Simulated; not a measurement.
# triplet GeSiH3ClO at 6 levels

We compute a comparison of 6 runs (U-wB97M-V/6-31G*, UPBE-QIDH/6-31G*, UPBE/6-31G*, UPBE0/6-31G*, RPA@PBE/6-31G*, RPA@PBE0/6-31G*) of triplet GeSiH3ClO. 

The calculation is run with an electronic-structure code.

123 further runs of the same task are left out: 123 set aside as unsound or not needed.

### 1 The system as given

The species is GeSiH3ClO (7 atoms), meant as a triplet with charge 0. As SMILES of the parent species, `Cl[SiH]1[O][GeH2]1`. The shape is that of a PBE0-D4/def2-TZVP optimisation. That shape belongs to the parent species and isn't relaxed for this state.

Bond lengths: Cl1–Si2 2.039 Å, Si2–O3 1.633 Å, Si2–Ge4 2.255 Å, O3–Ge4 1.905 Å, Si2–H5 1.478 Å, Ge4–H6 1.535 Å, Ge4–H7 1.534 Å. Some angles: Cl1–Si2–O3 117.0°, Cl1–Si2–Ge4 122.5°, O3–Si2–Ge4 56.0°, Si2–O3–Ge4 78.8°, Si2–Ge4–O3 45.3°, Cl1–Si2–H5 107.1°, O3–Si2–H5 118.0°, Ge4–Si2–H5 126.8°, Si2–Ge4–H6 124.6°, Si2–Ge4–H7 122.6°.

### 2 The energy at U-wB97M-V/6-31G(d) (spherical functions) (run 1)

Contents of in.yaml:

```yaml
basis:
  gaussian: {orbitals: 6-31G_st_-spherical.json}
crystal:
  periodic: [false, false, false]
  atoms:
    - {symbol: Cl, position_ang: [0.946700, -2.488800, 0.655700]}
    - {symbol: Si, position_ang: [-0.269300, -1.038200, -0.101800]}
    - {symbol: O, position_ang: [0.399800, 0.013200, -1.157400]}
    - {symbol: Ge, position_ang: [0.044800, 1.152900, 0.326900]}
    - {symbol: H, position_ang: [-1.538000, -1.691900, -0.484400]}
    - {symbol: H, position_ang: [-0.900200, 2.274100, -0.128200]}
    - {symbol: H, position_ang: [1.377500, 1.710600, 0.843500]}
magnetization: {spin_polarized: true, initial_magnetization: 2}
hamiltonian: {xc: {name: wB97M-V}}
output: {orbitals: {seedname: orbitals}}
accuracy: high
```

The basis set 6-31G* is read from a file made from the Basis Set Exchange's data (not shown).

On the command line:

```sh
$ dft run in.yaml --threads 1 --pin off --max-ram 3480MiB --events-out events.jsonl --progress --plain --runs-dir runs
```

What it wrote:

```text
Warning: RAYON_NUM_THREADS=1 ignored (pool sized by the plan → 1); use --threads N
Functional definition: wB97M-V
  name "wB97M-V"
  parameter omega = 0.3/bohr
  parameter cx = 0.15
  parameter cx01 = 1.007
  parameter cx10 = 0.259
  parameter css00 = 0.443
  parameter css04 = -1.437
  parameter css10 = -4.535
  parameter css20 = -3.390
  parameter css43 = 4.278
  parameter cos00 = 1.000
  parameter cos10 = 1.358
  parameter cos20 = 2.924
  parameter cos21 = -8.812
  parameter cos60 = -1.390
  parameter cos61 = 9.142
  parameter b = 6.0
  parameter c = 0.01
  gx(w, u) = 1 - cx + cx01*u + cx10*w
  gss(w, u) = css00 + css04*u^4 + css10*w + css20*w^2 + css43*w^4*u^3
  gos(w, u) = cos00 + cos10*w + (cos20 + cos21*u)*w^2 + (cos60 + cos61*u)*w^6
  exchange = spin_sum(e_x_unif_sr(omega)*gx(b97_w, b97_u_x)) + cx*exact_x_sr(omega) + exact_x_lr(omega)
  correlation = spin_sum(e_c_pw_mod_same_spin*gss(b97_w, b97_u_same))
      + integral(e_c_pw_mod_opposite_spin*gos(b97_w_opposite, b97_u_opposite)) + vv10(b, c)
1868 factors; integrals over basis functions are off by at most 5.8e-9 eV
376 factors; integrals over basis functions are off by at most 2.2e-9 eV
mean field evaluation 1: about -78992.4129 eV, gradient 3.6e1 eV
mean field evaluation 2: about -78982.7665 eV, gradient 6.3e1 eV
mean field evaluation 4: about -78997.9464 eV, gradient 2.3e0 eV
mean field evaluation 8: about -78998.2079 eV, gradient 3.8e-1 eV
mean field evaluation 16: about -78998.2283 eV, gradient 2.2e-2 eV
mean field evaluation 32: about -78998.2283 eV, gradient 5.8e-6 eV
mean field -78998.22829192 eV, -2903.1313428058 hartree, gradient 9.6e-8 eV, S^2 2.004484; 2 other end points of the search recorded, 0 dependent functions left out
reference -78998.22829676 eV, -2903.1313429836 hartree; 38, 36 occupied and 50, 52 virtual orbitals, 1868 factors
Total energy: -78998.22829676 eV, -2903.1313429836 hartree
```

It took 2.8 min on 1 thread of Intel Xeon Platinum 8259CL at 2.50GHz (Skylake/Cascade Lake), shared host; peak memory 1.2 GiB.

### 3 The energy at UPBE-QIDH/6-31G(d) (spherical functions) (run 2)

Contents of run.yaml:

```yaml
crystal:
  periodic: [false, false, false]
  atoms:
    - {symbol: Cl, position_ang: [0.946700, -2.488800, 0.655700]}
    - {symbol: Si, position_ang: [-0.269300, -1.038200, -0.101800]}
    - {symbol: O, position_ang: [0.399800, 0.013200, -1.157400]}
    - {symbol: Ge, position_ang: [0.044800, 1.152900, 0.326900]}
    - {symbol: H, position_ang: [-1.538000, -1.691900, -0.484400]}
    - {symbol: H, position_ang: [-0.900200, 2.274100, -0.128200]}
    - {symbol: H, position_ang: [1.377500, 1.710600, 0.843500]}
basis:
  gaussian: {orbitals: 6-31G_st_-spherical.json}
accuracy: high
magnetization: {spin_polarized: true, initial_magnetization: 2}
correlation: {frozen_orbitals: {Cl: 5, Ge: 9, H: 0, O: 1, Si: 5}}
hamiltonian: {xc: {name: PBE-QIDH}}
output: {orbitals: {seedname: orbitals}}
```

The basis set 6-31G* is read from a file made from the Basis Set Exchange's data (not shown).

On the command line:

```sh
$ dft run run.yaml --threads 1 --pin off --max-ram 3480MiB --events-out events.jsonl --progress --plain --runs-dir runs
```

What it wrote:

```text
Warning: RAYON_NUM_THREADS=1 ignored (pool sized by the plan → 1); use --threads N
Functional definition: PBE-QIDH
  name "PBE-QIDH"
  parameter a = 3^(-1/3)
  parameter c = 1/3
  exchange = (1 - a)*pbe_x + a*exact_x
  correlation = (1 - c)*pbe_c + c*(mp2_os + mp2_ss)
1868 factors; integrals over basis functions are off by at most 5.8e-9 eV
mean field evaluation 1: about -78959.7787 eV, gradient 3.0e1 eV
mean field evaluation 2: about -78959.8491 eV, gradient 3.0e1 eV
mean field evaluation 4: about -78964.2569 eV, gradient 2.6e0 eV
mean field evaluation 8: about -78964.4871 eV, gradient 8.4e-1 eV
mean field evaluation 16: about -78964.5453 eV, gradient 2.0e-2 eV
mean field evaluation 32: about -78964.5454 eV, gradient 4.1e-6 eV
mean field -78964.54536723 eV, -2901.8935181545 hartree, gradient 2.5e-8 eV, S^2 2.016311; 2 other end points of the search recorded, 0 dependent functions left out
20 core orbitals not correlated: weight in the atoms' cores, before any rotation towards them, 1.000 or more for the frozen orbitals, at most 0.000 for the correlated occupied ones
reference -78964.54536853 eV, -2901.8935182022 hartree; 18, 16 occupied and 50, 52 virtual orbitals, 1868 factors
second order -19.21054803 eV of doubles, -0.00000000 eV of singles
Total energy: -78970.94888454 eV, -2902.1288430752 hartree
```

Run time: 27 s. Hardware: 1 thread of Intel Xeon Platinum 8259CL at 2.50GHz (Skylake/Cascade Lake), shared host; peak memory 0.53 GiB.

Runs 3 to 5 aren't shown in full; the table further down has their settings and results.

### 4 A single-point energy at RPA@PBE0/6-31G(d) (spherical functions) (run 6)

in.yaml: that of step 2 with these lines changed.

```diff
@@ -1,3 +1 @@
-basis:
-  gaussian: {orbitals: 6-31G_st_-spherical.json}
 crystal:
@@ -12,5 +10,7 @@
     - {symbol: H, position_ang: [1.377500, 1.710600, 0.843500]}
+basis:
+  gaussian: {orbitals: 6-31G_st_-spherical.json}
+hamiltonian: {xc: {name: PBE0}}
 magnetization: {spin_polarized: true, initial_magnetization: 2}
-hamiltonian: {xc: {name: wB97M-V}}
-output: {orbitals: {seedname: orbitals}}
 accuracy: high
+correlation: {method: rpa, frozen_orbitals: {Cl: 5, Ge: 9, H: 0, O: 1, Si: 5}}
```

The basis set 6-31G* is read from a file made from the Basis Set Exchange's data (not shown).

On the command line:

```sh
$ dft run in.yaml --threads 1 --pin off --max-ram 3480MiB --events-out events.jsonl --progress --plain --runs-dir runs
```

What it wrote:

```text
Warning: RAYON_NUM_THREADS=1 ignored (pool sized by the plan → 1); use --threads N
Functional definition: PBE0
  name "PBE0"
  parameter a = 0.25
  parameter kappa = 0.804
  parameter beta = 0.06672455060314922
  exchange = (1 - a)*pbe_x(kappa = kappa, mu = beta*pi^2/3) + a*exact_x
  correlation = pbe_c(beta = beta)
1868 factors; integrals over basis functions are off by at most 5.8e-9 eV
mean field evaluation 1: about -78981.0568 eV, gradient 3.6e1 eV
mean field evaluation 2: about -78981.2381 eV, gradient 3.6e1 eV
mean field evaluation 4: about -78986.3613 eV, gradient 4.3e0 eV
mean field evaluation 8: about -78986.5424 eV, gradient 5.1e-1 eV
mean field evaluation 16: about -78986.5476 eV, gradient 6.1e-3 eV
mean field evaluation 32: about -78986.5476 eV, gradient 8.6e-8 eV
mean field -78986.54756887 eV, -2902.7020841511 hartree, gradient 8.6e-8 eV, S^2 2.005650; 2 other end points of the search recorded, 0 dependent functions left out
20 core orbitals not correlated: weight in the atoms' cores, before any rotation towards them, 1.000 or more for the frozen orbitals, at most 0.000 for the correlated occupied ones
reference -78912.04888375 eV, -2899.9643079701 hartree; 18, 16 occupied and 50, 52 virtual orbitals, 1868 factors
Total energy: -78935.53852900 eV, -2900.8275365109 hartree
```

Run time: 32 s. Hardware: 1 thread of Intel Xeon Platinum 8259CL at 2.50GHz (Skylake/Cascade Lake), shared host; peak memory 0.53 GiB.

### 5 Overview of the runs

```csv
run,level,frozen core orbitals,energy (Eh),HOMO energy (eV),⟨S²⟩,wall time
1,U-wB97M-V/6-31G* (spherical functions),–,-2903.131343,-5.39,2.004,2.8 min
2,UPBE-QIDH/6-31G* (spherical functions),20,-2902.128843,-5.15,2.016,27 s
3,UPBE/6-31G* (spherical functions),–,-2902.586436,-2.80,2.003,15 s
4,UPBE0/6-31G* (spherical functions),–,-2902.702084,-3.72,2.006,23 s
5,RPA@PBE/6-31G* (spherical functions),20,-2900.897025,–,2.003,28 s
6,RPA@PBE0/6-31G* (spherical functions),20,-2900.827537,–,2.006,32 s
```

### 6 Summary of results

| quantity | value |
| --- | --- |
| run 6: total energy | -2900.82754 Eh |
| run 6: RPA correlation energy (valence) | -863.2 mEh |
| run 6: ⟨S²⟩ of the reference determinant | 2.006 |

What this shows: Totals of different functionals can't be ranked against each other. All runs together took 4.9 min, the longest 2.8 min.
